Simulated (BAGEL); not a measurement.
**CH5BOS (SMILES COBS): B3LYP/def2-SVP (density fitting with qzvpp-jkfit)**

What is the energy change on altering one bond length of CH5BOS at B3LYP/def2-SVP (density fitting with qzvpp-jkfit)? 

Program for the calculation: BAGEL 1.2.2.

1 further run of the same task is left out (set aside as unsound or not needed).

## 1. The system as given

CH5BOS: 9 atoms, total charge 0, spin state singlet. As SMILES, `COBS`. The shape is that of a PBE0-D4/def2-TZVP optimisation. This is one conformer, not always the lowest.

Bond lengths: C1–O2 1.412 Å, O2–B3 1.343 Å, B3–S4 1.807 Å, C1–H5 1.094 Å, C1–H6 1.092 Å, C1–H7 1.092 Å, B3–H8 1.199 Å, S4–H9 1.341 Å. Some angles: C1–O2–B3 121.9°, O2–B3–S4 117.2°, O2–C1–H5 111.4°, O2–C1–H6 108.9°, O2–C1–H7 108.9°, O2–B3–H8 121.9°, S4–B3–H8 120.9°, B3–S4–H9 95.3°, H5–C1–H6 109.4°, H5–C1–H7 109.4°.

## 2. A single-point energy at B3LYP/def2-SVP (density fitting with qzvpp-jkfit)

calc.json reads:

```json
{ "bagel": [

{
  "title": "molecule",
  "basis": "svp",
  "df_basis": "qzvpp-jkfit",
  "angstrom": true,
  "geometry": [
    { "atom": "C", "xyz": [    0.569500,    0.756200,   -1.208400 ] },
    { "atom": "O", "xyz": [    0.058000,    0.724300,    0.107400 ] },
    { "atom": "B", "xyz": [   -0.311900,   -0.424400,    0.697800 ] },
    { "atom": "S", "xyz": [   -0.950000,   -0.317900,    2.384900 ] },
    { "atom": "H", "xyz": [    0.616800,   -0.246400,   -1.642400 ] },
    { "atom": "H", "xyz": [   -0.075000,    1.387200,   -1.823700 ] },
    { "atom": "H", "xyz": [    1.571200,    1.190000,   -1.188400 ] },
    { "atom": "H", "xyz": [   -0.226000,   -1.480600,    0.136800 ] },
    { "atom": "H", "xyz": [   -1.164300,   -1.634700,    2.518700 ] }
  ]
},
{ "title": "ks", "xc_func": "b3lyp" },
{ "title": "print", "file": "orbitals.molden", "orbitals": true }

]}
```

Command:

```bash
$ BAGEL_NUM_THREADS=1 BAGEL calc.json > calc.out
```

The program printed:

```text
* using 1 threads per process

  ===============================================================
  ===============================================================

  *** Geometry ***

  { "atom" : "C", "xyz" : [      1.076199,      1.429011,     -2.283545 ] },
  { "atom" : "O", "xyz" : [      0.109604,      1.368729,      0.202957 ] },
  { "atom" : "B", "xyz" : [     -0.589406,     -0.802000,      1.318651 ] },
  { "atom" : "S", "xyz" : [     -1.795240,     -0.600744,      4.506808 ] },
  { "atom" : "H", "xyz" : [      1.165583,     -0.465629,     -3.103686 ] },
  { "atom" : "H", "xyz" : [     -0.141729,      2.621428,     -3.446294 ] },
  { "atom" : "H", "xyz" : [      2.969138,      2.248774,     -2.245751 ] },
  { "atom" : "H", "xyz" : [     -0.427078,     -2.797929,      0.258515 ] },
  { "atom" : "H", "xyz" : [     -2.200208,     -3.089135,      4.759653 ] },

  Number of auxiliary basis functions:      445

  Since a DF basis is specified, we compute 2- and 3-index integrals:
    o Being stored without compression. Storage requirement is 0.026 GB

  Number of basis functions:       85
  Number of electrons      :       40

    * METHOD: MOLECULE                             0.14

  *** Kohn-Sham DFT ***

    * Removing 16320 points whose weight is below 1.00e-10
    * Grid points: 117834

  === Nuclear Repulsion ===
   144.3856322443

       - DIIS with orbital gradients will be used.

  === KS iteration (b3lyp / svp) ===
      0       -507.67649958          0.11204729           0.30
      1       -478.85173126          0.18091203           0.28
      2       -507.08814042          0.13409632           0.29
      3       -530.82524464          0.10433269           0.28
      4       -533.94199849          0.09165740           0.28
      5       -538.99798377          0.02085932           0.29
      6       -539.07847017          0.01577859           0.29
      7       -539.22995597          0.00326953           0.28
      8       -539.23376858          0.00173166           0.27
      9       -539.23533895          0.00035305           0.28
     10       -539.23539295          0.00006356           0.28
     11       -539.23539410          0.00003501           0.28
     12       -539.23539488          0.00000454           0.28
     13       -539.23539489          0.00000191           0.29
     14       -539.23539490          0.00000040           0.29
     15       -539.23539490          0.00000033           0.29
     16       -539.23539490          0.00000009           0.29
     17       -539.23539490          0.00000004           0.28
     18       -539.23539490          0.00000001           0.28
    * SCF iteration converged.

    * Permanent dipole moment:
           (   -0.234655,     0.315783,     0.709466) a.u.

    * METHOD: KS                                   5.91

    * METHOD: PRINT                                0.01

  ===============================================================
```

Run time: 6.3 s. Hardware: 1 thread of Intel Xeon 6975P-C (Granite Rapids), shared host; peak memory 0.46 GiB.

## 3. The distorted shape at the same level

input.json reads:

```json
{ "bagel": [

{
  "title": "molecule",
  "basis": "svp",
  "df_basis": "qzvpp-jkfit",
  "angstrom": true,
  "geometry": [
    { "atom": "C", "xyz": [   -0.231855,    0.409162,   -1.224400 ] },
    { "atom": "O", "xyz": [   -0.743355,    0.377262,    0.091400 ] },
    { "atom": "B", "xyz": [   -1.113255,   -0.771438,    0.681800 ] },
    { "atom": "S", "xyz": [   -1.751355,   -0.664938,    2.368900 ] },
    { "atom": "H", "xyz": [   -0.184555,   -0.593438,   -1.658400 ] },
    { "atom": "H", "xyz": [   -0.876355,    1.040162,   -1.839700 ] },
    { "atom": "H", "xyz": [    1.571200,    1.190000,   -1.188400 ] },
    { "atom": "H", "xyz": [   -1.027355,   -1.827638,    0.120800 ] },
    { "atom": "H", "xyz": [   -1.965655,   -1.981738,    2.502700 ] }
  ]
},
{
  "title": "ks",
  "xc_func": "b3lyp"
},
{
  "title": "print",
  "file": "orbitals.molden",
  "orbitals": true
}

]}
```

Command:

```bash
$ BAGEL_NUM_THREADS=1 BAGEL input.json > input.out
```

The program printed:

```text
* using 1 threads per process

  ===============================================================
  ===============================================================

  *** Geometry ***

  { "atom" : "C", "xyz" : [     -0.438142,      0.773204,     -2.313781 ] },
  { "atom" : "O", "xyz" : [     -1.404737,      0.712922,      0.172721 ] },
  { "atom" : "B", "xyz" : [     -2.103747,     -1.457807,      1.288415 ] },
  { "atom" : "S", "xyz" : [     -3.309581,     -1.256551,      4.476572 ] },
  { "atom" : "H", "xyz" : [     -0.348758,     -1.121435,     -3.133922 ] },
  { "atom" : "H", "xyz" : [     -1.656071,      1.965621,     -3.476529 ] },
  { "atom" : "H", "xyz" : [      2.969138,      2.248774,     -2.245751 ] },
  { "atom" : "H", "xyz" : [     -1.941420,     -3.453735,      0.228279 ] },
  { "atom" : "H", "xyz" : [     -3.714550,     -3.744942,      4.729418 ] },

  Number of auxiliary basis functions:      445

  Since a DF basis is specified, we compute 2- and 3-index integrals:
    o Being stored without compression. Storage requirement is 0.026 GB

  Number of basis functions:       85
  Number of electrons      :       40

    * METHOD: MOLECULE                             0.14

  *** Kohn-Sham DFT ***

    * Removing 15400 points whose weight is below 1.00e-10
    * Grid points: 118754

  === Nuclear Repulsion ===
   141.9794143507

       - DIIS with orbital gradients will be used.

  === KS iteration (b3lyp / svp) ===
      0       -508.14763356          0.11178486           0.31
      1       -480.76256846          0.17149781           0.28
      2       -507.99446308          0.13226820           0.28
      3       -532.25109724          0.09699070           0.28
      4       -534.22474472          0.08302914           0.28
      5       -537.06510456          0.04166237           0.28
      6       -538.89415079          0.01734747           0.28
      7       -539.04390204          0.01140639           0.28
      8       -539.10492619          0.00339758           0.28
      9       -539.11362711          0.00189469           0.27
     10       -539.11507979          0.00071405           0.28
     11       -539.11553231          0.00018843           0.27
     12       -539.11555427          0.00009238           0.27
     13       -539.11555778          0.00004535           0.27
     14       -539.11555923          0.00000854           0.31
     15       -539.11555927          0.00000293           0.29
     16       -539.11555927          0.00000136           0.29
     17       -539.11555927          0.00000045           0.30
     18       -539.11555927          0.00000020           0.29
     19       -539.11555927          0.00000007           0.28
     20       -539.11555927          0.00000003           0.28
     21       -539.11555927          0.00000002           0.31
     22       -539.11555927          0.00000000           0.32
    * SCF iteration converged.

    * Permanent dipole moment:
           (    0.267353,     0.580391,     0.485625) a.u.

    * METHOD: KS                                   7.09

    * METHOD: PRINT                                0.01

  ===============================================================
```

Wall time 7.5 s (1 thread of Intel Xeon 6975P-C (Granite Rapids), shared host); peak memory 0.46 GiB.

## 4. Results

At B3LYP/def2-SVP (density fitting with qzvpp-jkfit):

| quantity | value |
| --- | --- |
| first shape: total energy | -539.23539 Eh |
| first shape: dipole moment | 2.06 D |
| first shape: HOMO energy | -7.06 eV |
| first shape: LUMO energy | 0.15 eV |
| first shape: HOMO–LUMO gap | 7.21 eV |
| distorted shape: total energy | -539.11556 Eh |
| distorted shape: dipole moment | 2.04 D |
| distorted shape: HOMO energy | -7.17 eV |
| distorted shape: LUMO energy | -2.07 eV |
| distorted shape: HOMO–LUMO gap | 5.10 eV |
| energy change with the C1–H7 bond stretched from 1.092 to 1.965 Å | 3.261 eV |

**Reading.** With the C1–H7 bond stretched from 1.092 to 1.965 Å the energy rises by 3.26 eV (315 kJ/mol). The first shape isn't relaxed at this level, so the change isn't measured from a minimum.
